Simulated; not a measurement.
# IrPd3: the cost of one run

Program: an electronic-structure code. Level of theory: DFT PBE, scalar-relativistic, plane waves, PAW. These are calculated values, not measurements.

### Step 1. Starting point

The structure is tetragonal, space group I4/mmm (No. 139). Conventional cell: a = 3.939 Å, b = 3.939 Å, c = 7.786 Å, α = 90.00°, β = 90.00°, γ = 90.00°. Pd (site symmetry -4m2) is surrounded by 8 Pd at 2.77 to 2.79 Å and 4 Ir at 2.77 Å. Pd (site symmetry 4/mmm) is surrounded by 8 Pd at 2.77 Å and 4 Ir at 2.79 Å. Ir (site symmetry 4/mmm) is surrounded by 12 Pd at 2.77 to 2.79 Å.

Structure file:

```
CELL_PARAMETERS angstrom
-1.96946 1.96946 3.89285
1.96946 -1.96946 3.89285
1.96946 1.96946 -3.89285
ATOMIC_POSITIONS crystal
Pd 0.75000 0.25000 0.50000
Pd 0.25000 0.75000 0.50000
Pd 0.50000 0.50000 0.00000
Ir 0.00000 0.00000 0.00000
```

The structure comes from the Materials Project (structure only).

### Step 2. A distortion that keeps the symmetry

Against the listed cell: strain xx, yy, zz, yz, xz, xy = +2.0, +2.0, +3.5, +0.0, +0.0, +0.0 %.

The input, input.yaml:

```yaml
crystal:
  lattice:
    - [-2.0080644748, 2.0080644748, 4.02754261]
    - [2.0080644748, -2.0080644748, 4.02754261]
    - [2.0080644748, 2.0080644748, -4.02754261]
  atoms:
    - { symbol: Pd, position: [0.75, 0.25, 0.5] }
    - { symbol: Pd, position: [0.25, 0.75, 0.5] }
    - { symbol: Pd, position: [0.5, 0.5, 0.0] }
    - { symbol: Ir, position: [0.0, 0.0, 0.0] }
basis:
  ecutwfc: 420
kpoints:
  mp_grid: { grid: [16, 16, 16] }
hamiltonian:
  xc: pbe
scf:
  occupations: { method: gaussian, width: 0.1 }
output:
  forces: true
  stress: true
  eigenvalues: true
```

What time and memory should one allow on 1 thread of an x86-64 CPU, shared host?

About 23 s, with a peak of 0.95 GiB.
